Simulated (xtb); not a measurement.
# CH6FGeN (SMILES N[CH](F)[GeH3]), step by step

We compute a structure relaxation (GFN2-xTB), then the harmonic vibrations, then the harmonic vibrations of CH6FGeN. 

The calculation is run with xtb 6.7.1.

### Step 1. The structure to begin with

The species is CH6FGeN (10 atoms), meant as a singlet with charge 0. SMILES: `N[CH](F)[GeH3]`. The shape comes from GFN2-xTB, which is rough for such elements, and wasn't checked as a minimum. This is one conformer, not always the lowest. The run starts from this shape.

Bond lengths: N1–C2 1.431 Å, C2–F3 1.389 Å, C2–Ge4 2.020 Å, N1–H5 1.015 Å, N1–H6 1.011 Å, C2–H7 1.097 Å, Ge4–H8 1.496 Å, Ge4–H9 1.492 Å, Ge4–H10 1.500 Å. Some angles: N1–C2–F3 107.6°, N1–C2–Ge4 118.1°, F3–C2–Ge4 104.5°, N1–C2–H7 108.5°, F3–C2–H7 105.5°, Ge4–C2–H7 111.8°, C2–N1–H5 111.3°, C2–N1–H6 111.0°, C2–Ge4–H8 109.1°, C2–Ge4–H9 111.7°.

### Step 2. A geometry optimisation at GFN2-xTB (ALPB ethanol) (run 1)

The input, input.xyz:

```xyz
10

N     -0.50521000     1.41659000    -0.72014000
C      0.45667000     0.67724000     0.03848000
F      1.62945000     0.62825000    -0.70381000
Ge     0.04967000    -1.25418000     0.46690000
H     -0.79303000     0.90540000    -1.54822000
H     -1.31707000     1.63652000    -0.15877000
H      0.70446000     1.25155000     0.93961000
H     -0.26340000    -1.98269000    -0.80208000
H      1.19917000    -1.92500000     1.14087000
H     -1.16072000    -1.35367000     1.34716000
```

Run with:

```sh
$ xtb input.xyz --alpb ethanol --opt vtight --gfn2 > run.log 2> xtb.err
```

Output:

```text
* xtb version 6.7.1
   ID    Z sym.   atoms
    1    7 N      1
    2    6 C      2
    3    9 F      3
    4   32 Ge     4
    5    1 H      5-10

           -------------------------------------------------
          |                Calculation Setup                |
           -------------------------------------------------

          program call               : xtb input.xyz --alpb ethanol --opt vtight --gfn2
          coordinate file            : input.xyz
          omp threads                :                     1

           -------------------------------------------------
          |                 G F N 2 - x T B                 |
           -------------------------------------------------

      * Hamiltonian:
        H0-scaling (s, p, d)           1.850000    2.230000    2.230000
        zeta-weighting                 0.500000
      * Dispersion:
        s8                             2.700000
        a1                             0.520000
        a2                             5.000000
        s9                             5.000000
      * Repulsion:
        kExp                           1.500000    1.000000
        rExp                           1.000000
      * Coulomb:
        alpha                          2.000000
        third order                    shell-resolved
        anisotropic                    true
        a3                             3.000000
        a5                             4.000000
        cn-shift                       1.200000
        cn-exp                         4.000000
        max-rad                        5.000000

      * Solvation model:               ALPB
        Solvent                        ethanol
        Parameter file                 internal GFN2-xTB/ALPB
        Dielectric constant                2.5300E+01
        Reference state                gsolv [1 M gas/solution]
        Free energy shift                  3.4113E-03 Eh       2.1406E+00 kcal/mol
        Temperature                        2.9815E+02 K
        Density                            7.8930E-01 kg/L
        Solvent mass                       4.6070E+01 g/mol
        Interaction kernel             P16
        Born radius scaling (c1)           1.6245E+00
        Born radii integrator          GBOBC
        Born offset                        0.0000E+00 a0       0.0000E+00 AA
        H-bond correction              true
        Ion screening                  false
        Surface tension                    1.0000E-05 Eh       1.5569E+01 dyn/cm
        Grid points                               230 per atom

          ...................................................
          :                      SETUP                      :
          :.................................................:
          :  # basis functions                  28          :
          :  # atomic orbitals                  27          :
          :  # shells                           15          :
          :  # electrons                        26          :
          :  max. iterations                   250          :
          :  Hamiltonian                  GFN2-xTB          :
          :  restarted?                      false          :
          :  GBSA solvation                   true          :
          :  PC potential                    false          :
          :  electronic temp.          300.0000000     K    :
          :  accuracy                    1.0000000          :
          :  -> integral cutoff          0.2500000E+02      :
          :  -> integral neglect         0.1000000E-07      :
          :  -> SCF convergence          0.1000000E-05 Eh   :
          :  -> wf. convergence          0.1000000E-03 e    :
          :  Broyden damping             0.4000000          :
          :  net charge                          0          :
          :  unpaired electrons                  0          :
          ...................................................

 iter      E             dE          RMSdq      gap      omega  full diag
   1    -14.7835738 -0.147836E+02  0.369E+00    5.11       0.0  T
   2    -14.8069021 -0.233283E-01  0.653E+00    6.89       1.0  T
   3    -14.8300936 -0.231915E-01  0.546E+00    6.71       1.0  T
[... 6 lines of this table left out ...]
  10    -14.8546536 -0.103532E-08  0.177E-04    6.39     178.8  T

   *** convergence criteria satisfied after 10 iterations ***

         #    Occupation            Energy/Eh            Energy/eV
      -------------------------------------------------------------
         1        2.0000           -0.8155417             -22.1920
       ...           ...                  ...                  ...
         7        2.0000           -0.5212011             -14.1826
         8        2.0000           -0.5010195             -13.6334
         9        2.0000           -0.4727440             -12.8640
[... 8 lines of this table left out ...]
        18                         -0.0008566              -0.0233
       ...                                ...                  ...
        27                          1.1261121              30.6431
      -------------------------------------------------------------
                  HL-Gap            0.2347931 Eh            6.3890 eV
             Fermi-level           -0.2597649 Eh           -7.0686 eV

[... 12 lines left out ...]
         :: total energy             -14.757328158050 Eh    ::
[... 45 lines left out ...]
          :   energy convergence         0.1000000E-06 Eh   :
          :   grad. convergence          0.2000000E-03 Eh/α :
[... 26 lines left out ...]
 * total energy  :   -14.7573282 Eh     change       -0.1590017E-10 Eh
[... 16 lines left out ...]
 * total energy  :   -14.7573962 Eh     change       -0.6800523E-04 Eh
[... 16 lines left out ...]
 * total energy  :   -14.7574324 Eh     change       -0.3621801E-04 Eh
[... 18 lines left out ...]
 * total energy  :   -14.7574444 Eh     change       -0.1200412E-04 Eh
[... 16 lines left out ...]
 * total energy  :   -14.7574541 Eh     change       -0.9702234E-05 Eh
[... 16 lines left out ...]
 * total energy  :   -14.7574672 Eh     change       -0.1315284E-04 Eh
[... 16 lines left out ...]
 * total energy  :   -14.7574791 Eh     change       -0.1184548E-04 Eh
[... 18 lines left out ...]
 * total energy  :   -14.7574871 Eh     change       -0.7993543E-05 Eh
[... 17 lines left out ...]
 * total energy  :   -14.7574886 Eh     change       -0.1542967E-05 Eh
[... 16 lines left out ...]
 * total energy  :   -14.7574894 Eh     change       -0.7653471E-06 Eh
[... 16 lines left out ...]
 * total energy  :   -14.7574896 Eh     change       -0.2135448E-06 Eh
[... 15 lines left out ...]
 * total energy  :   -14.7574897 Eh     change       -0.1360479E-06 Eh
[... 16 lines left out ...]
 * total energy  :   -14.7574898 Eh     change       -0.9030647E-07 Eh
[... 4 lines left out ...]
   *** GEOMETRY OPTIMIZATION CONVERGED AFTER 13 ITERATIONS ***
[... 2 lines left out ...]
 total energy gain   :        -0.0001617 Eh       -0.1014 kcal/mol
[... 15 lines left out ...]
 final structure:
[... 35 lines left out ...]
          |                Final Singlepoint                |
[... 18 lines left out ...]
          :  -> SCF convergence          0.1000000E-05 Eh   :
          :  -> wf. convergence          0.1000000E-03 e    :
[... 10 lines left out ...]
   *** convergence criteria satisfied after 3 iterations ***
[... 16 lines left out ...]
 SCC (total)                   0 d,  0 h,  0 min,  0.002 sec
 SCC setup                      ...        0 min,  0.000 sec (  4.954%)
 Dispersion                     ...        0 min,  0.000 sec (  0.689%)
 classical contributions        ...        0 min,  0.000 sec (  0.291%)
 integral evaluation            ...        0 min,  0.000 sec ( 21.634%)
 iterations                     ...        0 min,  0.001 sec ( 25.999%)
 molecular gradient             ...        0 min,  0.001 sec ( 43.660%)
 printout                       ...        0 min,  0.000 sec (  2.522%)

         :::::::::::::::::::::::::::::::::::::::::::::::::::::
         ::                     SUMMARY                     ::
         :::::::::::::::::::::::::::::::::::::::::::::::::::::
         :: total energy             -14.757489827893 Eh    ::
         :: total w/o Gsasa/hb       -14.751362369346 Eh    ::
         :: gradient norm              0.000125643886 Eh/a0 ::
         :: HOMO-LUMO gap              6.420189885761 eV    ::
         ::.................................................::
         :: SCC energy               -14.854918013358 Eh    ::
         :: -> isotropic ES            0.028145412833 Eh    ::
         :: -> anisotropic ES          0.001761200495 Eh    ::
         :: -> anisotropic XC          0.003462190161 Eh    ::
         :: -> dispersion             -0.004598791183 Eh    ::
         :: -> Gsolv                  -0.010619779185 Eh    ::
         ::    -> Gelec               -0.004492320638 Eh    ::
         ::    -> Gsasa               -0.007565629107 Eh    ::
         ::    -> Ghb                 -0.001973093075 Eh    ::
         ::    -> Gshift               0.003411263635 Eh    ::
         :: repulsion energy           0.097428185465 Eh    ::
         :: add. restraining           0.000000000000 Eh    ::
         :: total charge              -0.000000000000 e     ::
         :::::::::::::::::::::::::::::::::::::::::::::::::::::

           -------------------------------------------------
          |                Property Printout                |
           -------------------------------------------------

    * Orbital Energies and Occupations

         #    Occupation            Energy/Eh            Energy/eV
      -------------------------------------------------------------
         1        2.0000           -0.8093061             -22.0223
         2        2.0000           -0.6534434             -17.7811
         3        2.0000           -0.6326969             -17.2166
[... 20 lines of this table left out ...]
        24                          0.2771733               7.5423
       ...                                ...                  ...
        27                          1.1265496              30.6550
      -------------------------------------------------------------
                  HL-Gap            0.2359376 Eh            6.4202 eV
             Fermi-level           -0.2609019 Eh           -7.0995 eV

     #   Z          covCN         q      C6AA      α(0)
     1   7 N        2.635    -0.364    29.385     8.051
     2   6 C        3.489     0.154    19.692     6.610
     3   9 F        0.802    -0.283    12.129     4.114
[... 6 lines of this table left out ...]
    10   1 H        0.938    -0.004     3.118     2.761

 Mol. C6AA /au·bohr⁶  :       1232.308009
 Mol. C8AA /au·bohr⁸  :      47783.994693
 Mol. α(0) /au        :         56.277511

Wiberg/Mayer (AO) data.
largest (>0.10) Wiberg bond orders for each atom

 ---------------------------------------------------------------------------
     #   Z sym  total        # sym  WBO       # sym  WBO       # sym  WBO
 ---------------------------------------------------------------------------
     1   7 N    3.054 --     2 C    1.067     5 H    0.948     6 H    0.946
     2   6 C    3.855 --     1 N    1.067     7 H    0.965     3 F    0.882
                             4 Ge   0.813
     3   9 F    1.021 --     2 C    0.882
     4  32 Ge   3.553 --     8 H    0.868    10 H    0.863     9 H    0.863
                             2 C    0.813
     5   1 H    0.967 --     1 N    0.948
     6   1 H    0.965 --     1 N    0.946
     7   1 H    0.998 --     2 C    0.965
     8   1 H    1.000 --     4 Ge   0.868
     9   1 H    1.000 --     4 Ge   0.863
    10   1 H    1.000 --     4 Ge   0.863
 ---------------------------------------------------------------------------

Topologies differ in total number of bonds
Writing topology from bond orders to xtbtopo.mol

molecular dipole:
                 x           y           z       tot (Debye)
 q only:       -1.077      -0.250       0.465
   full:       -1.177      -0.229       0.574       3.378
molecular quadrupole (traceless):
                xx          xy          yy          xz          yz          zz
 q only:       -1.857      -2.813       0.931       2.698       1.107       0.927
  q+dip:       -1.092      -3.461      -0.941       3.841       3.273       2.033
   full:       -1.238      -3.697      -0.448       3.785       3.203       1.687

           -------------------------------------------------
          |                Geometry Summary                 |
           -------------------------------------------------

      molecular mass/u    :      123.6910369
   center of mass at/Å    :        0.2566494      -0.4362164       0.0957085
  moments of inertia/u·Å² :        0.6023009E+02   0.1904475E+03   0.2326957E+03
rotational constants/cm⁻¹ :        0.2798872E+00   0.8851592E-01   0.7244497E-01

 * 7 selected distances

     #   Z          #   Z                                           value/Å
     1   7 N        2   6 C                                       1.4243636
     1   7 N        5   1 H                                       1.0141389
     1   7 N        6   1 H                                       1.0098832 (min)
     2   6 C        7   1 H                                       1.0955684
     4  32 Ge       8   1 H                                       1.4963148
     4  32 Ge       9   1 H                                       1.4921180
     4  32 Ge      10   1 H                                       1.4977524 (max)

 * 4 distinct bonds (by element types)

   Z      Z             #   av. dist./Å        max./Å        min./Å
   1 H    6 C           1     1.0955684     1.0955684     1.0955684
   1 H    7 N           2     1.0120110     1.0141389     1.0098832
   6 C    7 N           1     1.4243636     1.4243636     1.4243636
   1 H   32 Ge          3     1.4953951     1.4977524     1.4921180

optimized geometry written to: xtbopt.xyz

           -------------------------------------------------
          | TOTAL ENERGY              -14.757489827893 Eh   |
          | GRADIENT NORM               0.000125643886 Eh/α |
          | HOMO-LUMO GAP               6.420189885761 eV   |
           -------------------------------------------------

------------------------------------------------------------------------
------------------------------------------------------------------------
 total:
 * wall-time:     0 d,  0 h,  0 min,  0.045 sec
 *  cpu-time:     0 d,  0 h,  0 min,  0.045 sec
 * ratio c/w:     1.000 speedup
 SCF:
 * wall-time:     0 d,  0 h,  0 min,  0.004 sec
 *  cpu-time:     0 d,  0 h,  0 min,  0.004 sec
 * ratio c/w:     1.000 speedup
 ANC optimizer:
 * wall-time:     0 d,  0 h,  0 min,  0.035 sec
 *  cpu-time:     0 d,  0 h,  0 min,  0.035 sec
 * ratio c/w:     1.000 speedup
```

Standard error:

```text
normal termination of xtb
```

Wall time 0.066 s (1 thread of Intel Xeon 6975P-C (Granite Rapids), shared host).

Steps, from the record of the run:

```csv
step,energy from the first frame kept (eV)
0,0.0000
1,-0.0019
2,-0.0028
3,-0.0032
4,-0.0034
5,-0.0038
6,-0.0041
7,-0.0043
8,-0.0044
9,-0.0044
10,-0.0044
11,-0.0044
12,-0.0044
```

After the run. Bond lengths: N1–C2 1.424 Å, C2–F3 1.409 Å, C2–Ge4 2.020 Å, N1–H5 1.014 Å, N1–H6 1.010 Å, C2–H7 1.096 Å, Ge4–H8 1.496 Å, Ge4–H9 1.492 Å, Ge4–H10 1.498 Å. Some angles: N1–C2–F3 107.5°, N1–C2–Ge4 118.7°, F3–C2–Ge4 104.0°, N1–C2–H7 109.1°, F3–C2–H7 104.3°, Ge4–C2–H7 112.0°, C2–N1–H5 112.1°, C2–N1–H6 111.5°, C2–Ge4–H8 108.7°, C2–Ge4–H9 111.3°.

(Continued in part 2 of 2.)
